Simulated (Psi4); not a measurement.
# SiCNClF2 (SMILES N#C[Si](F)(F)Cl): HSE06/cc-pVDZ

What is the energy change on altering one bond length of SiCNClF2 at HSE06/cc-pVDZ? 

The results are computed with Psi4 1.11.

3 further runs of the same task are left out: 2 that didn't finish, 1 set aside as unsound or not needed.

## Step 1: The system as given

SiCNClF2 has 6 atoms, charge 0, and is taken as a singlet. As SMILES, `N#C[Si](F)(F)Cl`. Geometry: relaxed at PBE0-D4/def2-TZVP.

Bond lengths: N1–C2 1.150 Å, C2–Si3 1.827 Å, Si3–F4 1.567 Å, Si3–F5 1.567 Å, Si3–Cl6 1.998 Å. Angles: N1–C2–Si3 179.1°, C2–Si3–F4 108.2°, C2–Si3–F5 108.2°, C2–Si3–Cl6 110.3°, F4–Si3–F5 108.8°, F4–Si3–Cl6 110.6°, F5–Si3–Cl6 110.6°.

## Step 2: The energy at HSE06/cc-pVDZ

Input file input.json:

```json
{
 "schema_name": "qcschema_input",
 "schema_version": 1,
 "molecule": {
  "schema_name": "qcschema_molecule",
  "schema_version": 2,
  "symbols": ["N", "C", "Si", "F", "F", "Cl"],
  "geometry": [3.63847868, -2.06395887, 2.03599093, 1.94660688, -1.15141013, 1.02045211, -0.74530798, 0.33391461, -0.54858749, -2.8117235, -1.73911495, -0.99720848, 0.16554001, 1.35909103, -3.17285016, -2.11441456, 3.14053585, 1.57489775],
  "molecular_charge": 0,
  "molecular_multiplicity": 1,
  "fix_symmetry": "c1"
 },
 "driver": "energy",
 "model": {
  "method": "hse06",
  "basis": "cc-pVDZ"
 },
 "keywords": {
  "puream": true,
  "e_convergence": 1e-09,
  "d_convergence": 1e-08,
  "scf_type": "pk",
  "dft_radial_points": 99,
  "dft_spherical_points": 590
 }
}
```

Launch:

```sh
$ psi4 --qcschema input.json -n 1 --memory 2200MB
```

stdout:

```text
[...]
  Running in c1 symmetry.
[...]
  Nuclear repulsion =  351.977763021774024
[...]
  Multiplicity = 1
[...]
  Nalpha       = 31
  Nbeta        = 31
[...]
    Number of basis functions: 92
[...]
   @RKS iter   1: -1041.73481537849648   -3.43728e-01   6.51763e-03 DIIS/ADIIS
[...]
   @RKS iter  11: -1041.88832567229315   -2.97860e-11   6.57539e-09 DIIS
[...]
    Orbital Energies [Eh]
    ---------------------
    Doubly Occupied:
       1A   -101.749701     2A    -66.430691     3A    -24.815691
       4A    -24.815654     5A    -14.425181     6A    -10.276478
       7A     -9.562266     8A     -7.292704     9A     -7.286276
      10A     -7.286248    11A     -5.482730    12A     -3.818461
      13A     -3.817558    14A     -3.815697    15A     -1.275919
      16A     -1.255252    17A     -0.953305    18A     -0.892245
      19A     -0.647679    20A     -0.561935    21A     -0.544334
      22A     -0.521853    23A     -0.484194    24A     -0.480103
      25A     -0.466359    26A     -0.445103    27A     -0.395390
      28A     -0.386566    29A     -0.383056    30A     -0.373621
      31A     -0.367368
[...]
  @RKS Final Energy: -1041.88832567229315
   => Energetics <=
    Nuclear Repulsion Energy =            351.9777630217740239
    One-Electron Energy =               -2140.0345326500123520
    Two-Electron Energy =                 809.1831161322492108
    DFT Exchange-Correlation Energy =     -63.0146721763040318
    Empirical Dispersion Energy =           0.0000000000000000
    VV10 Nonlocal Energy =                  0.0000000000000000
    Total Energy =                      -1041.8883256722931492
[...]
 Multipole Moments:
 ------------------------------------------------------------------------------------
     Multipole            Electronic (a.u.)      Nuclear  (a.u.)        Total (a.u.)
 ------------------------------------------------------------------------------------
 L = 1.  Multiply by 2.5417464519 to convert [e a0] to [Debye]
 Dipole X            :         -2.0606146            1.5101730           -0.5504416
 Dipole Y            :          0.9659486           -0.5214814            0.4444672
 Dipole Z            :         -1.4447660            1.3238881           -0.1208779
 Magnitude           :                                                    0.7177385
[...]
```

The result, in JSON:

```text
{
 "driver": "energy",
 "model": {
  "method": "hse06",
  "basis": "cc-pVDZ"
 },
 "success": true,
 "return_result": -1041.8883256722931,
 "properties": {
  "calcinfo_nbasis": 92,
  "calcinfo_nmo": 92,
  "calcinfo_nalpha": 31,
  "calcinfo_nbeta": 31,
  "calcinfo_natom": 6,
  "nuclear_repulsion_energy": 351.977763021774,
  "return_energy": -1041.8883256722931,
  "scf_one_electron_energy": -2140.0345326500124,
  "scf_two_electron_energy": 809.1831161322492,
  "scf_xc_energy": -63.01467217630403,
  "scf_dipole_moment": [-0.5504416224968947, 0.4444672270379981, -0.1208779179027446],
  "scf_total_energy": -1041.8883256722931,
  "scf_iterations": 11
 }
}
```

Run time: 73 s. Hardware: 1 thread of AMD EPYC 7R43 (Zen 3), shared host; peak memory 1.2 GiB.

## Step 3: The distorted shape at the same level

Input file job.inp:

```
memory 2200 mb

molecule mol {
  0 1
  N      1.539796    -1.526205     2.188372
  C      0.644496    -1.043305     1.650972
  Si    -0.780004    -0.257305     0.820672
  F     -1.873504    -1.354305     0.583272
  F      0.087600     0.719200    -1.679000
  Cl    -1.504504     1.227895     1.944372
  units angstrom
  symmetry c1
  no_reorient
  no_com
}

set basis cc-pVDZ
set puream true
set e_convergence 1e-09
set d_convergence 1e-08
set scf_type pk
set dft_radial_points 99
set dft_spherical_points 590

E, wfn = energy("hse06", return_wfn=True)
oeprop(wfn, "QUADRUPOLE", "WIBERG_LOWDIN_INDICES", "MULLIKEN_CHARGES", title="HSE06")
print_variables()
```

Launch:

```sh
$ psi4 -i job.inp -o job.out -n 1
```

job.out, shortened:

```text
[...]
  Running in c1 symmetry.
[...]
  Nuclear repulsion =  316.171380276584557
[...]
  Multiplicity = 1
[...]
  Nalpha       = 31
  Nbeta        = 31
[...]
    Number of basis functions: 92
[...]
   @RKS iter   1: -1041.39224868448832   -4.30375e-01   8.45328e-03 ADIIS/DIIS
[...]
   @RKS iter  17: -1041.69659736566814   -6.82121e-13   8.79458e-09 DIIS
[...]
  @RKS Final Energy: -1041.69659736566814
   => Energetics <=
    Nuclear Repulsion Energy =            316.1713802765845571
    One-Electron Energy =               -2068.1432077716835920
    Two-Electron Energy =                 773.1414852530111830
    DFT Exchange-Correlation Energy =     -62.8662551235802809
    Empirical Dispersion Energy =           0.0000000000000000
    VV10 Nonlocal Energy =                  0.0000000000000000
    Total Energy =                      -1041.6965973656681399
[...]
 Multipole Moments:
 ------------------------------------------------------------------------------------
     Multipole            Electronic (a.u.)      Nuclear  (a.u.)        Total (a.u.)
 ------------------------------------------------------------------------------------
 L = 1.  Multiply by 2.5417464519 to convert [e a0] to [Debye]
 Dipole X            :         70.7200690          -71.6663742           -0.9463052
 Dipole Y            :         10.1420348          -10.1804554           -0.0384206
 Dipole Z            :       -111.7931872          113.2070973            1.4139102
 Magnitude           :                                                    1.7017966
 L = 2.  Multiply by 1.3450342976 to convert [e a0^2] to [Debye ang]
 Quadrupole XX       :       -383.2924549          349.0573307          -34.2351242
 Quadrupole XY       :         91.9478920          -91.6964494            0.2514426
[...]
  Mulliken Charges: (a.u.)
   Center  Symbol    Alpha    Beta     Spin     Total
       1     N     3.51994  3.51994  0.00000 -0.03989
       2     C     3.05205  3.05205  0.00000 -0.10411
       3    SI     6.60513  6.60513  0.00000  0.78975
       4     F     4.61037  4.61037  0.00000 -0.22075
       5     F     4.68936  4.68936  0.00000 -0.37871
       6    CL     8.52315  8.52315  0.00000 -0.04629
   Total alpha = 31.00000, Total beta = 31.00000, Total charge = -0.00000
  Wiberg Bond Indices using Orthogonal Lowdin Orbitals:
[...]
```

Wall time 84 s (1 thread of AMD EPYC 7R43 (Zen 3), shared host); peak memory 1.2 GiB.

## Step 4: Summary of results

Level: HSE06/cc-pVDZ.

| quantity | value |
| --- | --- |
| first shape: total energy | -1041.88833 Eh |
| first shape: dipole moment | 1.82 D |
| first shape: HOMO energy | -10.00 eV |
| first shape: LUMO energy | -1.57 eV |
| first shape: HOMO–LUMO gap | 8.43 eV |
| distorted shape: total energy | -1041.69660 Eh |
| distorted shape: dipole moment | 4.33 D |
| distorted shape: HOMO energy | -8.18 eV |
| distorted shape: LUMO energy | -5.29 eV |
| distorted shape: HOMO–LUMO gap | 2.89 eV |
| energy change with the Si3–F5 bond stretched from 1.567 to 2.820 Å | 5.217 eV |

**Reading.** One bond (distorted shape) is far stretched, which a spin-restricted single reference describes badly; a broken-symmetry solution may lie lower. With the Si3–F5 bond stretched from 1.567 to 2.820 Å the energy rises by 5.22 eV (120 kcal/mol). The first shape isn't relaxed at this level, so the change isn't measured from a minimum. A restricted reference can't describe the breaking bond well at this length. Mulliken charges (distorted shape) run from -0.38 on F5 to +0.79 on Si3; they depend strongly on the basis.
